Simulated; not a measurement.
# CO2 (CO2-I): the structure under pressure, part 3 of 4

Aim: for CO2 (CO2-I), follow the structure under pressure.

DFT PBE+D3(BJ), scalar-relativistic, plane waves, PAW.

### 4 Cell and atoms relaxed at 20 GPa

It takes the final geometry of step 3.

input.yaml

```yaml
crystal:
  lattice:
    - [5.0054252322, 0.0, 0.0]
    - [0.0, 5.0054252322, 0.0]
    - [0.0, 0.0, 5.0054252322]
  atoms:
    - { symbol: C, position: [0.0, 0.0, 0.0] }
    - { symbol: C, position: [0.5, 0.0, 0.5] }
    - { symbol: C, position: [0.5, 0.5, 0.0] }
    - { symbol: C, position: [0.0, 0.5, 0.5] }
    - { symbol: O, position: [0.1340868655, 0.1340868655, 0.1340868655] }
    - { symbol: O, position: [0.8659131345, 0.8659131345, 0.8659131345] }
    - { symbol: O, position: [0.3659131345, 0.8659131345, 0.6340868655] }
    - { symbol: O, position: [0.6340868655, 0.1340868655, 0.3659131345] }
    - { symbol: O, position: [0.6340868655, 0.3659131345, 0.8659131345] }
    - { symbol: O, position: [0.3659131345, 0.6340868655, 0.1340868655] }
    - { symbol: O, position: [0.8659131345, 0.6340868655, 0.3659131345] }
    - { symbol: O, position: [0.1340868655, 0.3659131345, 0.6340868655] }
scf:
  occupations: { method: fixed }
output:
  forces: true
  stress: true
  eigenvalues: true
hamiltonian:
  xc: pbe
  dispersion: d3bj
basis:
  ecutwfc: 600
kpoints:
  mp_grid: { grid: [4, 4, 4] }
relax:
  f_tol: 0.003
  max_steps: 60
  cell: { stress_tol: 0.03, p_target: 20 }
```

Started as:

```console
$ dft run input.yaml --threads 3 --pin off --max-ram 8192MiB --backend cpu --events-out ev --progress --plain --runs-dir out
```

The program printed:

```text
Warning: RAYON_NUM_THREADS=3 ignored (pool sized by the plan → 3); use --threads N
Engine: dft, aarch64-unknown-linux-gnu
Pseudopotentials: kind: paw
Pseudopotential: C, paw, valence charge 4, recommended cutoff 420 eV (normal), C.paw
Pseudopotential: O, paw, valence charge 6, recommended cutoff 420 eV (normal), O.paw
Functional definition: PBE
  parameter kappa = 0.804
  parameter beta = 0.06672455060314922
  exchange = pbe_x(kappa = kappa, mu = beta*pi^2/3)
  correlation = pbe_c(beta = beta)
Crystal: 12 atoms, lattice volume = 125.407 Å³
Basis set: ecut = 600 eV, 4139 PW (Γ), exchange–correlation on 80×80×80 points (8 copies of the dense FFT grid, shifted against one another)
Bands: 44, of which v1, the nominal top of the filled ones, is band 32 counted from 1 (31 counted from 0)
Symmetry: 24 space group operations
Space group: Pa-3 (ITA 205), of the structure as read, at distance tolerance 5.0e-5 Å
k-points: 11 of 64
Non-local potential: C, projectors of the file, l = 0: 2, l = 1: 2, l = 2: 1
Non-local potential: O, projectors of the file, l = 0: 2, l = 1: 2, l = 2: 1
PAW form: soft (Blöchl's): semilocal exchange-correlation on the pseudo side does not see the compensation charge
PAW one-centre angular grid: C, 110 points (default); XC on 64 Gauss nodes
PAW one-centre angular grid: O, 110 points (default); XC on 64 Gauss nodes
Initial density: superposition of atomic densities (neutral atoms: chi_scale 0, normalization atom), corrected by the library's trained network
Initial wavefunctions: pseudopotential atomic-orbital guess
Functional: x = pbe(κ = 0.804, μ = 0.2195149727645171), c = pbe(β = 0.06672455060314922)
SCF iter   1: F=—  HF=-5539.341342 eV  |F-HF|=—  |Δ(HF+E_count)|=         —  Δρ=7.88e-3  dr2=4.98e-2  ethr=1.77e-3  ⟨swp⟩=5.4  Hψ=1887  notcnv=0  defer=94
preconditioner: auto → Resta (q_TF=auto, 2.439 Å⁻¹)  ε∞=3.6  [insulator: Δε(μ)=7.277 eV  Ē_g=16.590 eV  n_scr=26 (ndim 8)  ℏωp=26.5 eV  f_vac=0.045  ε∞_Penn≈3.6]
SCF iter   2: F=—  HF=-5539.335136 eV  |F-HF|=—  |Δ(HF+E_count)|=   6.21e-3  Δρ=2.69e-3  dr2=2.55e-3  ethr=7.78e-5  ⟨swp⟩=2.0  Hψ=916  notcnv=0  defer=102
SCF iter   3: F=—  HF=-5539.336445 eV  |F-HF|=—  |Δ(HF+E_count)|=   1.31e-3  Δρ=1.26e-3  dr2=5.41e-4  ethr=3.98e-6  ⟨swp⟩=2.4  Hψ=766  notcnv=0  defer=102
SCF iter   4: F=—  HF=-5539.337169 eV  |F-HF|=—  |Δ(HF+E_count)|=   7.23e-4  Δρ=5.71e-4  dr2=1.24e-4  ethr=8.46e-7  ⟨swp⟩=2.2  Hψ=687  notcnv=0  defer=102
SCF iter   5: F=—  HF=-5539.337354 eV  |F-HF|=—  |Δ(HF+E_count)|=   1.85e-4  Δρ=1.18e-4  dr2=6.30e-6  ethr=1.93e-7  ⟨swp⟩=2.4  Hψ=740  notcnv=0  defer=44
SCF iter   6: F=—  HF=-5539.337250 eV  |F-HF|=—  |Δ(HF+E_count)|=   1.04e-4  Δρ=1.18e-5  dr2=7.73e-8  ethr=1.56e-10  ⟨swp⟩=10.4  Hψ=2975  notcnv=0
SCF iter   7: F=-5539.337250 eV  HF=-5539.337250 eV  |F-HF|=1.63e-9  |Δ(HF+E_count)|=   1.79e-7  Δρ=1.32e-6  dr2=8.92e-10  ethr=1.21e-10  ⟨swp⟩=2.9  Hψ=1649  notcnv=0
SCF 1 converged in 7 iterations: F = -5539.337250 eV  dr2 = 8.92e-10
relax step   1: F+E_penalty+E_count = -5539.33724981 eV  Δ(F+E_penalty+E_count) = +0.000e0 eV  max|allowed force component| = 1.291e-3 eV/Å  Δτ_max = 0.0000 Å  P = +9.991 GPa  Ω = 125.407 Å³  (7 SCF iters, dr2 threshold 1.00e-7 eV, accepted)
Crystal: 12 atoms, lattice volume = 107.926 Å³
Basis set: ecut = 600 eV, 3695 PW (Γ), exchange–correlation on 80×80×80 points (8 copies of the dense FFT grid, shifted against one another)
Initial density: handed on by an earlier stage of this run
Initial wavefunctions: those handed on with the density
iter 1 solved again at ethr=4.90e-4 eV; its pass at ethr=3.10e-3 eV (dr2=3.13e-1 eV) is discarded
SCF iter   1: F=—  HF=-5537.763692 eV  |F-HF|=—  |Δ(HF+E_count)|=         —  Δρ=2.07e-2  dr2=3.05e-1  ethr=4.90e-4  ⟨swp⟩=1.5  Hψ=2086  notcnv=0  defer=64
preconditioner: auto → Resta (q_TF=auto, 2.501 Å⁻¹)  ε∞=3.8  [insulator: Δε(μ)=7.097 eV  Ē_g=17.103 eV  n_scr=26 (ndim 8)  ℏωp=28.6 eV  f_vac=0.015  ε∞_Penn≈3.8]
SCF iter   2: F=—  HF=-5537.683477 eV  |F-HF|=—  |Δ(HF+E_count)|=   8.02e-2  Δρ=9.84e-3  dr2=4.84e-2  ethr=4.77e-4  ⟨swp⟩=2.0  Hψ=731  notcnv=0  defer=102
SCF iter   3: F=—  HF=-5537.675403 eV  |F-HF|=—  |Δ(HF+E_count)|=   8.07e-3  Δρ=3.55e-3  dr2=8.71e-3  ethr=7.56e-5  ⟨swp⟩=2.0  Hψ=791  notcnv=0  defer=103
SCF iter   4: F=—  HF=-5537.675413 eV  |F-HF|=—  |Δ(HF+E_count)|=   1.04e-5  Δρ=7.49e-4  dr2=2.91e-4  ethr=1.36e-5  ⟨swp⟩=2.2  Hψ=805  notcnv=0  defer=103
SCF iter   5: F=—  HF=-5537.675576 eV  |F-HF|=—  |Δ(HF+E_count)|=   1.63e-4  Δρ=1.18e-4  dr2=9.91e-6  ethr=4.54e-7  ⟨swp⟩=2.0  Hψ=704  notcnv=0  defer=96
SCF iter   6: F=-5537.675597 eV  HF=-5537.675597 eV  |F-HF|=4.09e-7  |Δ(HF+E_count)|=   2.07e-5  Δρ=2.44e-5  dr2=3.68e-7  ethr=1.87e-9  ⟨swp⟩=10.8  Hψ=2609  notcnv=0
SCF 2 converged in 6 iterations: F = -5537.675597 eV  dr2 = 3.68e-7
relax step   2: F+E_penalty+E_count = -5537.67559746 eV  Δ(F+E_penalty+E_count) = +1.662e0 eV  max|allowed force component| = 3.177e-2 eV/Å  Δτ_max = 0.0540 Å  P = +22.410 GPa  Ω = 107.926 Å³  energy of the carried Pulay correction = +5.663e-3 eV  (6 SCF iters, dr2 threshold 1.20e-6 eV, accepted)
Crystal: 12 atoms, lattice volume = 110.693 Å³
Basis set: ecut = 600 eV, 3743 PW (Γ), exchange–correlation on 80×80×80 points (8 copies of the dense FFT grid, shifted against one another)
iter 1 solved again at ethr=1.98e-5 eV; its pass at ethr=3.10e-3 eV (dr2=1.27e-2 eV) is discarded
SCF iter   1: F=—  HF=-5538.038467 eV  |F-HF|=—  |Δ(HF+E_count)|=         —  Δρ=3.86e-3  dr2=1.19e-2  ethr=1.98e-5  ⟨swp⟩=2.1  Hψ=1933  notcnv=0  defer=53
preconditioner: auto → Resta (q_TF=auto, 2.490 Å⁻¹)  ε∞=3.8  [insulator: Δε(μ)=7.043 eV  Ē_g=16.935 eV  n_scr=26 (ndim 8)  ℏωp=28.2 eV  f_vac=0.027  ε∞_Penn≈3.8]
SCF iter   2: F=—  HF=-5538.035244 eV  |F-HF|=—  |Δ(HF+E_count)|=   3.22e-3  Δρ=1.78e-3  dr2=1.85e-3  ethr=1.85e-5  ⟨swp⟩=2.0  Hψ=738  notcnv=0  defer=103
SCF iter   3: F=—  HF=-5538.034934 eV  |F-HF|=—  |Δ(HF+E_count)|=   3.10e-4  Δρ=6.51e-4  dr2=3.35e-4  ethr=2.89e-6  ⟨swp⟩=2.1  Hψ=797  notcnv=0  defer=103
SCF iter   4: F=—  HF=-5538.034580 eV  |F-HF|=—  |Δ(HF+E_count)|=   3.54e-4  Δρ=1.53e-4  dr2=1.27e-5  ethr=5.23e-7  ⟨swp⟩=2.8  Hψ=829  notcnv=0  defer=44
SCF iter   5: F=-5538.034598 eV  HF=-5538.034597 eV  |F-HF|=7.70e-7  |Δ(HF+E_count)|=   1.75e-5  Δρ=2.34e-5  dr2=3.83e-7  ethr=1.87e-9  ⟨swp⟩=9.0  Hψ=2639  notcnv=0
SCF 3 converged in 5 iterations: F = -5538.034598 eV  dr2 = 3.83e-7
relax step   3: F+E_penalty+E_count = -5538.03459809 eV  Δ(F+E_penalty+E_count) = -3.590e-1 eV  max|allowed force component| = 7.649e-3 eV/Å  Δτ_max = 0.0086 Å  P = +19.490 GPa  Ω = 110.693 Å³  energy of the carried Pulay correction = +4.700e-3 eV  (5 SCF iters, dr2 threshold 1.20e-6 eV, accepted)
Crystal: 12 atoms, lattice volume = 110.204 Å³
iter 1 solved again at ethr=7.17e-7 eV; its pass at ethr=3.10e-3 eV (dr2=4.59e-4 eV) is discarded
SCF iter   1: F=—  HF=-5537.974933 eV  |F-HF|=—  |Δ(HF+E_count)|=         —  Δρ=6.82e-4  dr2=3.50e-4  ethr=7.17e-7  ⟨swp⟩=2.1  Hψ=1673  notcnv=0  defer=103
preconditioner: auto → Resta (q_TF=auto, 2.492 Å⁻¹)  ε∞=3.8  [insulator: Δε(μ)=7.054 eV  Ē_g=16.964 eV  n_scr=26 (ndim 8)  ℏωp=28.3 eV  f_vac=0.026  ε∞_Penn≈3.8]
SCF iter   2: F=—  HF=-5537.974507 eV  |F-HF|=—  |Δ(HF+E_count)|=   4.26e-4  Δρ=3.12e-4  dr2=5.20e-5  ethr=5.47e-7  ⟨swp⟩=2.7  Hψ=847  notcnv=0  defer=103
SCF iter   3: F=—  HF=-5537.974497 eV  |F-HF|=—  |Δ(HF+E_count)|=   1.02e-5  Δρ=1.19e-4  dr2=1.03e-5  ethr=8.13e-8  ⟨swp⟩=2.0  Hψ=708  notcnv=0  defer=103
SCF iter   4: F=-5537.974497 eV  HF=-5537.974496 eV  |F-HF|=3.58e-7  |Δ(HF+E_count)|=   6.61e-7  Δρ=2.33e-5  dr2=2.89e-7  ethr=1.02e-9  ⟨swp⟩=7.5  Hψ=2732  notcnv=0
SCF 4 converged in 4 iterations: F = -5537.974497 eV  dr2 = 2.89e-7
relax step   4: F+E_penalty+E_count = -5537.97449651 eV  Δ(F+E_penalty+E_count) = +6.010e-2 eV  max|allowed force component| = 6.999e-4 eV/Å  Δτ_max = 0.0015 Å  P = +19.981 GPa  Ω = 110.204 Å³  energy of the carried Pulay correction = +4.868e-3 eV  (4 SCF iters, dr2 threshold 6.51e-7 eV, accepted)
Initial wavefunctions: pseudopotential atomic-orbital guess (no wavefunctions were taken with the density)
iter 1 solved again at ethr=1.16e-7 eV; its pass at ethr=3.10e-3 eV (dr2=7.41e-5 eV) is discarded
SCF iter   1: F=—  HF=-5537.970724 eV  |F-HF|=—  |Δ(HF+E_count)|=         —  Δρ=2.15e-4  dr2=3.90e-6  ethr=1.16e-7  ⟨swp⟩=3.4  Hψ=3046  notcnv=0  defer=106
preconditioner: auto → Resta (q_TF=auto, 2.492 Å⁻¹)  ε∞=3.8  [insulator: Δε(μ)=7.051 eV  Ē_g=16.968 eV  n_scr=26 (ndim 8)  ℏωp=28.3 eV  f_vac=0.026  ε∞_Penn≈3.8]
SCF iter   2: F=—  HF=-5537.970403 eV  |F-HF|=—  |Δ(HF+E_count)|=   3.21e-4  Δρ=1.13e-4  dr2=1.13e-6  ethr=6.09e-9  ⟨swp⟩=2.8  Hψ=829  notcnv=0  defer=66
SCF iter   3: F=—  HF=-5537.970409 eV  |F-HF|=—  |Δ(HF+E_count)|=   5.71e-6  Δρ=8.40e-6  dr2=6.39e-8  ethr=1.76e-9  ⟨swp⟩=2.0  Hψ=785  notcnv=0  defer=71
SCF iter   4: F=—  HF=-5537.970409 eV  |F-HF|=—  |Δ(HF+E_count)|=   1.14e-8  Δρ=2.41e-6  dr2=3.35e-9  ethr=9.98e-11  ⟨swp⟩=2.0  Hψ=778  notcnv=0  defer=73
SCF iter   5: F=—  HF=-5537.970409 eV  |F-HF|=—  |Δ(HF+E_count)|=   5.51e-9  Δρ=5.10e-7  dr2=1.59e-10  ethr=5.24e-12  ⟨swp⟩=2.0  Hψ=699  notcnv=0  defer=74
SCF iter   6: F=-5537.970409 eV  HF=-5537.970409 eV  |F-HF|=2.55e-11  |Δ(HF+E_count)|=  3.43e-10  Δρ=1.43e-7  dr2=1.30e-11  ethr=1.00e-12  ⟨swp⟩=11.2  Hψ=2418  notcnv=0
SCF 5 converged in 6 iterations: F = -5537.970409 eV  dr2 = 1.30e-11
relax step   5: F+E_penalty+E_count = -5537.97040853 eV  Δ(F+E_penalty+E_count) = +4.088e-3 eV  max|allowed force component| = 5.873e-4 eV/Å  Δτ_max = 0.0000 Å  P = +19.972 GPa  Ω = 110.204 Å³  stress off target by 2.78e-2 GPa  SCF on the basis re-selected at this cell (its energy is not comparable with the rows above)  (6 SCF iters)
basis re-selected at this cell: Δ(F+E_penalty+E_count) = +4.088e-3 eV, ΔP = -0.009 GPa vs the last step (what re-selecting the basis moved, of the pressure what is left beyond the Pulay correction that the steps carried, after the strain that the cell walked since its last selection, with what the two solves' SCF thresholds leave and, on support functions, any second-order correction that the steps lacked; it is no measure of the basis error at this ecutwfc). This SCF's stress stands 2.78e-2 GPa from its target on what of the cell is left free (relax.cell.stress_tol is 3.00e-2 GPa) and its largest allowed force component is 5.87e-4 eV/Å (relax.f_tol is 3.00e-3 eV/Å): within both
SCF converged after 6 iterations
Free energy (F): -5537.970409 eV
Harris-Foulkes:  -5537.970409 eV  (|F-HF|=2.55e-11)
Internal energy: -5537.970409 eV  (E = F + TS)
E sigma→0 (E₀):  -5537.970409 eV
Fermi energy:    2.510774 eV
--- Per-component energies (eV) ---
  E_band       = -341.450213
  E_kinetic    = 1763.425217
  E_local      = -3630.260500  (includes V_loc(G=0)·N_el)
  E_nonlocal   = 504.677102
  E_hartree    = 1158.261455
  E_xc         = -771.964507
  E_vxc        = -976.660991  (∫ρ·V_xc dr)
  E_paw        = -1666.926648  (= ΣΔE_a)
  E_vpaw       = -319.158904  (= ΣTr[D̂ρ^β])
  E_aug_tail   = 0.004927  (compensation charges beyond the density's cutoff)
  E_ewald      = -2893.765581
  E_disp       = -1.421874  (pairwise vdW)
  E_smearing   = -0.000000  (= −TS)
  E_closure    = -0.000000  (closes the sum)
  Σ components = -5537.970409   (vs F -5537.970409, Δ=0.00e0)
--- Forces (eV/Å), atoms counted from 1 ---
  atom   1  C      0.00000000     0.00000000    -0.00000000
  atom   2  C      0.00000000     0.00000000     0.00000000
  atom   3  C      0.00000000     0.00000000     0.00000000
  atom   4  C      0.00000000     0.00000000     0.00000000
  atom   5  O      0.00058727     0.00058727     0.00058727
  atom   6  O     -0.00058727    -0.00058727    -0.00058727
  atom   7  O     -0.00058727    -0.00058727     0.00058727
  atom   8  O      0.00058727     0.00058727    -0.00058727
  atom   9  O      0.00058727    -0.00058727    -0.00058727
  atom  10  O     -0.00058727     0.00058727     0.00058727
  atom  11  O     -0.00058727     0.00058727    -0.00058727
  atom  12  O      0.00058727    -0.00058727     0.00058727
  max |Σ_I F_I| component: 1.15e-17 eV/Å
--- Stress (GPa, compression-positive) ---
       19.972239      -0.000000       0.000000
       -0.000000      19.972239      -0.000000
        0.000000      -0.000000      19.972239
  P = ⅓ Tr σ = 19.9722 GPa (199.722 kbar)
--- Band table (eV; the first three rows and the last of 11) ---
  k-point 0: bands = ["-19.2999", "-18.2643", "-18.2643", "-18.2643", "-17.6183", "-17.6183", "-17.6183", "-17.3073", "-4.0657", "-4.0657", "-4.0657", "-3.7570", "-3.7570", "-3.7570", "-2.8231", "-2.3845", "-2.3845", "-1.8641", "-1.6331", "-1.6331", "-1.6331", "-0.3628", "-0.3628", "-0.3628", "0.3476", "0.3476", "0.3476", "1.9481", "1.9481", "1.9481", "2.5108", "2.5108", "9.8097", "9.8097", "9.8097", "10.2836", "10.6659", "10.6659", "11.7521", "11.7521", "11.7521", "14.7860", "14.7860", "14.7860"]
  k-point 1: bands = ["-19.1813", "-18.4759", "-18.2642", "-18.2639", "-17.5916", "-17.5717", "-17.5649", "-17.3519", "-4.2861", "-4.2186", "-4.0641", "-4.0339", "-3.3439", "-3.3136", "-2.9358", "-2.4693", "-2.2089", "-1.9494", "-1.8338", "-1.7524", "-1.4659", "-0.6704", "-0.6694", "-0.5343", "0.6656", "0.7742", "0.9209", "1.8980", "1.9200", "2.1249", "2.1904", "2.4907", "9.6963", "9.9517", "9.9848", "10.2933", "10.6533", "10.9743", "11.3585", "11.5336", "11.5877", "14.0042", "15.0508", "15.0864"]
  k-point 2: bands = ["-18.8650", "-18.8650", "-18.2637", "-18.2637", "-17.5482", "-17.5482", "-17.4609", "-17.4609", "-4.3174", "-4.3174", "-4.1660", "-4.1660", "-2.9731", "-2.9731", "-2.7547", "-2.7547", "-2.3333", "-2.3333", "-1.6308", "-1.6308", "-1.2009", "-1.2009", "-0.8173", "-0.8173", "1.4182", "1.4182", "1.4205", "1.4205", "1.7191", "1.7191", "2.3785", "2.3785", "9.7620", "9.7620", "10.2593", "10.2593", "10.8117", "10.8117", "11.2886", "11.2886", "12.4033", "12.4033", "15.3487", "15.3487"]
  k-point 10: bands = ["-18.5290", "-18.5290", "-18.5290", "-18.5290", "-17.5583", "-17.5583", "-17.5583", "-17.5583", "-4.1658", "-4.1658", "-4.1658", "-4.1658", "-3.5028", "-3.5028", "-3.5028", "-3.5028", "-1.0252", "-1.0252", "-1.0252", "-1.0252", "-1.0228", "-1.0228", "-1.0228", "-1.0228", "1.4929", "1.4929", "1.4929", "1.4929", "1.6661", "1.6661", "1.6661", "1.6661", "9.6390", "9.6390", "9.6390", "9.6390", "11.6878", "11.6878", "11.6878", "11.6878", "13.4751", "13.4751", "13.4751", "13.4751"]
--- Relaxed structure (4 steps of the walk, 4 accepted, 1 SCFs on fresh bases) ---
  F+E_penalty+E_count = -5537.97040853 eV   max|allowed force component| = 5.873e-4 eV/Å   (the final SCF, on the basis selected at the relaxed cell)
  cell:  # Å, volume = 110.2042 Å³
    - [4.794383299603612, -2.362474065115009e-32, -1.6049416203226965e-35]
    - [-2.2597578014143564e-32, 4.794383299603612, 0.0]
    - [0.0, 0.0, 4.794383299603613]
  atoms:
    - { symbol: C, position: [4.693117164032455e-20, 2.960273903466664e-19, -1.624540556780486e-20] }
    - { symbol: C, position: [0.5, 2.9602739034666643e-19, 0.5] }
    - { symbol: C, position: [0.5, 0.5, -1.624540556780486e-20] }
    - { symbol: C, position: [4.693117164032538e-20, 0.5, 0.5] }
    - { symbol: O, position: [0.1394940604729374, 0.1394940604729374, 0.1394940604729374] }
    - { symbol: O, position: [0.8605059395270626, 0.8605059395270626, 0.8605059395270627] }
    - { symbol: O, position: [0.36050593952706267, 0.8605059395270626, 0.6394940604729374] }
    - { symbol: O, position: [0.6394940604729374, 0.1394940604729374, 0.36050593952706267] }
    - { symbol: O, position: [0.6394940604729374, 0.36050593952706267, 0.8605059395270627] }
    - { symbol: O, position: [0.36050593952706267, 0.6394940604729374, 0.1394940604729374] }
    - { symbol: O, position: [0.8605059395270626, 0.6394940604729374, 0.36050593952706267] }
    - { symbol: O, position: [0.1394940604729374, 0.36050593952706267, 0.6394940604729374] }
```

It took 11 s on 3 threads of Arm Neoverse V1, shared host; peak memory 0.52 GiB.

The steps of the relaxation:

```csv
step,energy from step 1 (eV/cell),largest force component (eV/Å),pressure (GPa),volume (Å³)
1,0.0000,0.0013,9.99,125.41
2,1.6617,0.0318,22.41,107.93
3,1.3027,0.0076,19.49,110.69
4,1.3628,0.0007,19.98,110.20
5,1.3668,0.0006,19.97,110.20
```

Step 1 is the start. Step 5 repeats the geometry before it on a plane-wave basis chosen anew for that cell, so its energy need not be comparable with the rows above.

«Before» is this run's own start.

|  | before | after | change |
| --- | --- | --- | --- |
| a (Å) | 5.005 | 4.794 | -4.2 % |
| b (Å) | 5.005 | 4.794 | -4.2 % |
| c (Å) | 5.005 | 4.794 | -4.2 % |
| volume (Å³/atom) | 10.45 | 9.18 | -12.1 % |
| shortest distance (Å) | 1.162 | 1.158 | -0.4 % |
| space group (0.01 Å) | Pa-3 | Pa-3 | same |

Forces and stress were held to the start's 24 operations: a distortion of lower symmetry was not tested.

(Part 3 of 4 ends here.)
